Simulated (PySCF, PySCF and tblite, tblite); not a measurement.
# C₅H₄O₂: conformers and averaged spectra

Which conformers does C₅H₄O₂ (`O=Cc1ccco1`) populate, and what do their averaged NMR parameters look like?

Programs: PySCF 2.14.0 with density-fitted response routines of our own, and tblite 0.8.0. All values are computed, except where a source is named. Atoms count from 0 throughout.

### Step 1. The starting structure

11 atoms, charge 0, multiplicity 1; geometry from: MMFF94s geometry.

Bonds of the start (Å): C1–C2 1.42, C1–H7 1.11, C2–C3 1.40, C2–O6 1.37, C3–C4 1.42, C3–H8 1.07, C4–C5 1.37, C4–H9 1.08, C5–H10 1.08, C5–O6 1.36, O0–C1 1.23.

### Step 2. GFN2-xTB relaxation, conformer 1

What the job is given:

```
{"job": {"xc": "GFN2-xTB", "basis": "xTB", "kind": "relax"}, "charge": 0, "multiplicity": 1}
O      2.842100     0.689900    -0.084400
C      2.032800    -0.231800     0.022600
C      0.615700    -0.108300     0.016100
C     -0.215200     1.004000    -0.136900
C     -1.546500     0.515900    -0.063100
C     -1.459800    -0.844100     0.099300
O     -0.153300    -1.228600     0.150000
H      2.414500    -1.262600     0.167900
H      0.124100     2.014500    -0.255700
H     -2.462000     1.091600    -0.140800
H     -2.187000    -1.637800     0.199000
```

The run is started by

```bash
OMP_NUM_THREADS=1 python ens_run.py task.json out
```

One launch serves the whole session.

Output:

```text
step      E/eV     max force
  0    -566.96383    2.131
  1    -566.99896    2.156
  2    -567.03025    0.372
  3    -567.03538    0.254
  4    -567.03906    0.163
  5    -567.04094    0.084
  6    -567.04159    0.069
  7    -567.04211    0.044
  8    -567.04225    0.038
  9    -567.04225    0.038
 10    -567.04230    0.027
 11    -567.04236    0.018
 12    -567.04236    0.014
 13    -567.04237    0.008
 14    -567.04238    0.007
 15    -567.04238    0.007
 16    -567.04238    0.006
 17    -567.04239    0.004
 18    -567.04239    0.005
 19    -567.04239    0.006
 20    -567.04240    0.009
 21    -567.04240    0.009
 22    -567.04240    0.006
 23    -567.04241    0.003
```

Gain 0.079 eV; displacement 0.02 Å root mean square.

GFN2-xTB relaxation, conformer 2:

What the job is given:

```
{"job": {"xc": "GFN2-xTB", "basis": "xTB", "kind": "relax"}, "charge": 0, "multiplicity": 1}
O     -2.544100    -1.516000     0.177900
C     -2.016900    -0.420600    -0.013500
C     -0.586000    -0.169700     0.008600
C      0.122500     1.006900    -0.193200
C      1.491200     0.653800    -0.056900
C      1.521000    -0.695300     0.188300
O      0.268500    -1.197800     0.231100
H     -2.630900     0.468300    -0.191900
H     -0.283600     1.975700    -0.384400
H      2.345300     1.307400    -0.147800
H      2.318500    -1.409900     0.355700
```

Output:

```text
step      E/eV     max force
  0    -566.91234    1.839
  1    -566.92905    2.163
  2    -566.95794    0.280
  3    -566.96093    0.186
  4    -566.96400    0.109
  5    -566.96470    0.082
  6    -566.96552    0.057
  7    -566.96587    0.057
  8    -566.96621    0.057
  9    -566.96649    0.062
 10    -566.96677    0.060
 11    -566.96704    0.050
 12    -566.96739    0.085
 13    -566.96781    0.093
 14    -566.96821    0.072
 15    -566.96844    0.033
 16    -566.96844    0.033
 17    -566.96851    0.023
 18    -566.96858    0.036
 19    -566.96860    0.031
 20    -566.96862    0.021
 21    -566.96864    0.009
 22    -566.96865    0.009
 23    -566.96865    0.005
 24    -566.96865    0.004
 25    -566.96865    0.004
```

Relaxing gained 0.056 eV and moved the atoms by 0.03 Å on average (rms).

### Step 3. Shieldings, conformer 1: WP04/pcSseg-1 in chloroform

What the job is given:

```
{"job": {"xc": "WP04", "basis": "pcSseg-1", "solvent": "chloroform", "kind": "nmr", "pop": true}, "charge": 0, "multiplicity": 1}
O      2.820558     0.690229    -0.086547
C      2.045144    -0.226711     0.029165
C      0.603076    -0.106215     0.011711
C     -0.218594     0.993714    -0.127981
C     -1.536816     0.510252    -0.068777
C     -1.430013    -0.843048     0.101514
O     -0.154948    -1.222361     0.151079
H      2.388520    -1.270328     0.163193
H      0.106312     2.005738    -0.254513
H     -2.440882     1.078881    -0.141589
H     -2.176931    -1.607481     0.196782
```

Output:

```text
coarse grid: 10088 points
cycle   1  E = -350.5063860291  dE =  1.412e+00  |g| = 1.187e+00  |ddm| = 3.284e+00
cycle   2  E = -349.6050931205  dE =  9.013e-01  |g| = 2.355e+00  |ddm| = 4.127e+00
cycle   3  E = -350.7330846158  dE = -1.128e+00  |g| = 3.332e-01  |ddm| = 3.567e+00
cycle   4  E = -350.7536687554  dE = -2.058e-02  |g| = 1.557e-01  |ddm| = 3.607e-01
cycle   5  E = -350.7576255050  dE = -3.957e-03  |g| = 5.717e-02  |ddm| = 1.195e-01
cycle   6  E = -350.7582157577  dE = -5.903e-04  |g| = 1.389e-02  |ddm| = 4.391e-02
cycle   7  E = -350.7582484687  dE = -3.271e-05  |g| = 6.658e-03  |ddm| = 1.404e-02
cycle   8  E = -350.7582597916  dE = -1.132e-05  |g| = 8.957e-04  |ddm| = 5.751e-03
cycle   9  E = -350.7582599284  dE = -1.368e-07  |g| = 3.721e-04  |ddm| = 1.134e-03
final grid: 99944 points
cycle  10  E = -350.8488920448  dE = -4.162e-05  |g| = 9.711e-03  |ddm| = 4.017e-02
cycle  11  E = -350.8488354686  dE =  5.658e-05  |g| = 1.967e-02  |ddm| = 1.976e-02
cycle  12  E = -350.8489101465  dE = -7.468e-05  |g| = 2.218e-03  |ddm| = 1.507e-02
cycle  13  E = -350.8489111008  dE = -9.544e-07  |g| = 4.648e-04  |ddm| = 2.176e-03
cycle  14  E = -350.8489111271  dE = -2.625e-08  |g| = 2.588e-04  |ddm| = 3.993e-04
cycle  15  E = -350.8489111392  dE = -1.210e-08  |g| = 5.747e-05  |ddm| = 2.176e-04
cycle  16  E = -350.8489111399  dE = -7.211e-10  |g| = 1.689e-05  |ddm| = 5.412e-05
converged SCF energy = -350.8489111399

GIAO shielding tensors (ppm)
atom      isotropic    diamagn.    paramagn.     s11        s22        s33       span
  0 O     -225.601     401.863    -627.464   -744.203   -319.457    386.858   1131.060
  1 C       -6.901     244.446    -251.347    -91.318    -14.970     85.585    176.903
  2 C       13.305     260.653    -247.348    -59.699     15.994     83.620    143.319
  3 C       45.508     252.366    -206.859    -39.904     18.538    157.889    197.793
  4 C       53.088     255.450    -202.362    -32.616     41.957    149.923    182.539
  5 C       18.138     251.200    -233.062    -66.431     24.346     96.499    162.931
  6 O       26.778     400.319    -373.540   -126.024    -39.900    246.260    372.284
  7 H       22.496      26.832      -4.336     19.727     23.008     24.752      5.024
  8 H       24.246      33.121      -8.875     22.137     24.160     26.441      4.305
  9 H       25.042      31.203      -6.161     23.149     25.514     26.462      3.313
 10 H       24.192      29.947      -5.755     21.413     25.320     25.844      4.431
```

Run time: 15 s. Hardware: 1 thread of Arm Neoverse V1, shared host; peak memory 0.73 GiB.

Key values: HOMO -8.39 eV, LUMO -4.01 eV; dipole 4.79 D.

Orbitals, density, ELF and potential are computed afterwards from the orbital file.

Frontier orbitals at WP04/pcSseg-1, with the share of their density that lies nearest to each atom:

```
orbital  energy (eV)                                   lies on
   HOMO        -8.39  C2, C5 about 29 % each; O0 12 %; C4 11 %
   LUMO        -4.01  C1 26 %; O0 20 %; C3, C5 about 14 % each
```

ELF in a plane through or near 11 of the atoms.

Values, 10 rows by 14 columns:
```
0.00 0.00 0.00 0.00 0.00 0.00 0.00 0.00 0.00 0.00 0.00 0.00 0.00 0.00
0.00 0.00 0.00 0.00 0.00 0.00 0.01 0.01 0.00 0.00 0.00 0.00 0.00 0.00
0.00 0.00 0.00 0.01 0.00 0.01 0.98 0.99 0.07 0.00 0.01 0.00 0.00 0.00
0.00 0.00 0.25 0.72 0.74 0.01 0.92 0.97 0.30 0.45 0.99 0.83 0.00 0.00
0.00 0.07 0.82 0.54 0.76 0.20 0.78 0.35 0.82 0.39 0.98 0.81 0.00 0.00
0.00 0.01 0.35 0.34 0.73 0.87 0.83 0.30 0.63 0.90 0.07 0.01 0.00 0.00
0.00 0.00 0.02 0.94 1.00 0.22 0.62 0.81 0.58 0.81 0.97 0.21 0.00 0.00
0.00 0.00 0.01 0.83 0.98 0.02 0.66 0.83 0.05 0.93 1.00 0.37 0.00 0.00
0.00 0.00 0.00 0.00 0.00 0.00 0.01 0.02 0.00 0.02 0.02 0.00 0.00 0.00
0.00 0.00 0.00 0.00 0.00 0.00 0.00 0.00 0.00 0.00 0.00 0.00 0.00 0.00
```
The map spans 10.8 Å across and 9.2 Å up, centred on the molecule. Atoms in the plane (x, y in Å): O0 (-2.8, 0.7), C1 (-2.0, -0.2), C2 (-0.6, -0.1), C3 (0.2, 1.0), C4 (1.5, 0.5), C5 (1.4, -0.9), O6 (0.1, -1.2), H7 (-2.4, -1.3), H8 (-0.1, 2.0), H9 (2.4, 1.1), H10 (2.2, -1.6).

log10 of the density (e/Å³) in the same plane.

Values, 10 rows by 14 columns:
```
-4.0 -4.0 -4.0 -4.0 -4.0 -4.0 -4.0 -4.0 -4.0 -4.0 -4.0 -4.0 -4.0 -4.0
-4.0 -4.0 -4.0 -4.0 -4.0 -3.7 -2.9 -2.8 -3.4 -4.0 -4.0 -4.0 -4.0 -4.0
-4.0 -4.0 -3.5 -2.8 -2.8 -2.6 -1.2 -1.0 -2.0 -2.6 -2.8 -3.4 -4.0 -4.0
-4.0 -3.1 -1.4 -0.6 -0.8 -1.6 -0.3  0.3 -0.6 -0.8 -0.8 -1.7 -3.5 -4.0
-4.0 -2.3 -0.5  1.1  0.3 -0.5  0.1  0.5  0.3  1.1 -0.2 -1.4 -3.3 -4.0
-4.0 -2.8 -1.3 -0.4  1.4  0.3  1.5 -0.1  0.0  0.2 -1.1 -2.2 -3.7 -4.0
-4.0 -3.8 -2.2 -0.7  0.2 -0.7  0.0  2.0  0.2  0.3 -0.5 -2.0 -3.8 -4.0
-4.0 -4.0 -2.8 -1.7 -1.2 -1.8 -0.9 -0.4 -1.0 -0.6 -1.0 -2.2 -4.0 -4.0
-4.0 -4.0 -4.0 -3.4 -3.2 -3.4 -2.8 -2.5 -2.9 -2.7 -2.8 -3.6 -4.0 -4.0
-4.0 -4.0 -4.0 -4.0 -4.0 -4.0 -4.0 -4.0 -4.0 -4.0 -4.0 -4.0 -4.0 -4.0
```
The map spans 10.8 Å across and 9.2 Å up, centred on the molecule. Atoms in the plane (x, y in Å): O0 (-2.8, 0.7), C1 (-2.0, -0.2), C2 (-0.6, -0.1), C3 (0.2, 1.0), C4 (1.5, 0.5), C5 (1.4, -0.9), O6 (0.1, -1.2), H7 (-2.4, -1.3), H8 (-0.1, 2.0), H9 (2.4, 1.1), H10 (2.2, -1.6).

On the surface of density 0.002 e/bohr³ the electrostatic potential runs from -2.12 V near O0 to 1.73 V near H10.

### Step 4. Single-point energy, conformer 1: B3LYP/def2-TZVP in chloroform

Changed since step 3:

```diff
@@ -1,2 +1,2 @@
-{"job": {"xc": "WP04", "basis": "pcSseg-1", "solvent": "chloroform", "kind": "nmr", "pop": true}, "charge": 0, "multiplicity": 1}
+{"job": {"xc": "B3LYP", "basis": "def2-TZVP", "solvent": "chloroform", "kind": "sp"}, "charge": 0, "multiplicity": 1}
 O      2.820558     0.690229    -0.086547
```

Output:

```text
coarse grid: 10088 points
cycle   1  E = -343.3475619689  dE =  1.452e+00  |g| = 9.042e-01  |ddm| = 2.891e+00
cycle   2  E = -342.8214027970  dE =  5.262e-01  |g| = 1.856e+00  |ddm| = 7.052e+00
cycle   3  E = -343.4918230036  dE = -6.704e-01  |g| = 2.000e-01  |ddm| = 6.159e+00
cycle   4  E = -343.4984573919  dE = -6.634e-03  |g| = 1.045e-01  |ddm| = 2.323e-01
cycle   5  E = -343.5003451789  dE = -1.888e-03  |g| = 2.678e-02  |ddm| = 1.001e-01
cycle   6  E = -343.5004687945  dE = -1.236e-04  |g| = 9.173e-03  |ddm| = 2.661e-02
cycle   7  E = -343.5004843135  dE = -1.552e-05  |g| = 3.303e-03  |ddm| = 7.769e-03
cycle   8  E = -343.5004868604  dE = -2.547e-06  |g| = 6.610e-04  |ddm| = 5.401e-03
final grid: 99944 points
cycle   9  E = -343.4945888384  dE = -5.163e-05  |g| = 5.689e-03  |ddm| = 9.786e-02
cycle  10  E = -343.4945776068  dE =  1.123e-05  |g| = 9.448e-03  |ddm| = 1.033e-02
cycle  11  E = -343.4945950759  dE = -1.747e-05  |g| = 1.884e-03  |ddm| = 1.117e-02
cycle  12  E = -343.4945957096  dE = -6.337e-07  |g| = 2.731e-04  |ddm| = 3.448e-03
cycle  13  E = -343.4945957186  dE = -8.977e-09  |g| = 1.834e-04  |ddm| = 2.949e-04
cycle  14  E = -343.4945957246  dE = -6.039e-09  |g| = 4.126e-05  |ddm| = 1.214e-04
cycle  15  E = -343.4945957249  dE = -3.106e-10  |g| = 1.329e-05  |ddm| = 3.735e-05
converged SCF energy = -343.4945957249
```

Run time: 12 s. Hardware: 1 thread of Arm Neoverse V1, shared host; peak memory 0.8 GiB.

This run: HOMO -6.93 eV, LUMO -2.02 eV; dipole 4.71 D.

### Step 5. Shieldings, conformer 2: WP04/pcSseg-1 in chloroform

What the job is given:

```
{"job": {"xc": "WP04", "basis": "pcSseg-1", "solvent": "chloroform", "kind": "nmr", "pop": false}, "charge": 0, "multiplicity": 1}
O     -2.563886    -1.485739     0.168829
C     -2.013561    -0.428376    -0.005179
C     -0.583290    -0.193357     0.009425
C      0.119811     0.980147    -0.180398
C      1.479571     0.648047    -0.062452
C      1.510945    -0.697400     0.189960
O      0.285749    -1.205695     0.234184
H     -2.584181     0.501502    -0.201282
H     -0.296972     1.946719    -0.377926
H      2.319116     1.306202    -0.150618
H      2.332122    -1.369378     0.349493
```

Output:

```text
coarse grid: 10088 points
cycle   1  E = -350.5025733407  dE =  1.423e+00  |g| = 1.194e+00  |ddm| = 3.281e+00
cycle   2  E = -349.5574590078  dE =  9.451e-01  |g| = 2.408e+00  |ddm| = 3.934e+00
cycle   3  E = -350.7321753027  dE = -1.175e+00  |g| = 3.255e-01  |ddm| = 3.404e+00
cycle   4  E = -350.7524693831  dE = -2.029e-02  |g| = 1.485e-01  |ddm| = 3.550e-01
cycle   5  E = -350.7567714044  dE = -4.302e-03  |g| = 4.966e-02  |ddm| = 1.250e-01
cycle   6  E = -350.7573098718  dE = -5.385e-04  |g| = 8.908e-03  |ddm| = 4.102e-02
cycle   7  E = -350.7573244199  dE = -1.455e-05  |g| = 3.479e-03  |ddm| = 8.046e-03
cycle   8  E = -350.7573273822  dE = -2.962e-06  |g| = 9.689e-04  |ddm| = 3.674e-03
final grid: 99944 points
cycle   9  E = -350.8484307480  dE = -3.827e-05  |g| = 1.100e-02  |ddm| = 4.420e-02
cycle  10  E = -350.8483541612  dE =  7.659e-05  |g| = 2.282e-02  |ddm| = 2.211e-02
cycle  11  E = -350.8484534261  dE = -9.926e-05  |g| = 2.485e-03  |ddm| = 1.687e-02
cycle  12  E = -350.8484546546  dE = -1.229e-06  |g| = 4.936e-04  |ddm| = 2.273e-03
cycle  13  E = -350.8484546877  dE = -3.307e-08  |g| = 2.337e-04  |ddm| = 3.769e-04
cycle  14  E = -350.8484546972  dE = -9.528e-09  |g| = 6.993e-05  |ddm| = 2.033e-04
cycle  15  E = -350.8484546983  dE = -1.064e-09  |g| = 1.781e-05  |ddm| = 6.472e-05
cycle  16  E = -350.8484546984  dE = -7.401e-11  |g| = 6.412e-06  |ddm| = 1.877e-05
converged SCF energy = -350.8484546984

GIAO shielding tensors (ppm)
atom      isotropic    diamagn.    paramagn.     s11        s22        s33       span
  0 O     -228.285     399.052    -627.336   -755.696   -324.294    395.136   1150.832
  1 C       -4.393     245.414    -249.807    -95.495     -1.022     83.337    178.832
  2 C       15.203     257.955    -242.752    -40.581      0.373     85.816    126.397
  3 C       38.492     253.689    -215.197    -46.335      8.287    153.522    199.857
  4 C       53.746     255.308    -201.562    -31.354     42.223    150.369    181.723
  5 C       18.253     251.411    -233.159    -69.759     27.997     96.519    166.278
  6 O       32.505     399.214    -366.709   -122.717    -38.878    259.108    381.825
  7 H       22.645      27.870      -5.225     19.667     23.600     24.668      5.000
  8 H       24.534      32.929      -8.395     23.297     24.118     26.187      2.890
  9 H       25.126      31.174      -6.048     23.364     25.609     26.405      3.041
 10 H       24.114      29.845      -5.731     21.198     25.019     26.124      4.926
```

Wall time 10 s (1 thread of Arm Neoverse V1, shared host); peak memory 0.76 GiB.

This run: HOMO -8.41 eV, LUMO -3.96 eV; dipole 5.62 D.

(Part 1 of 2 ends here.)
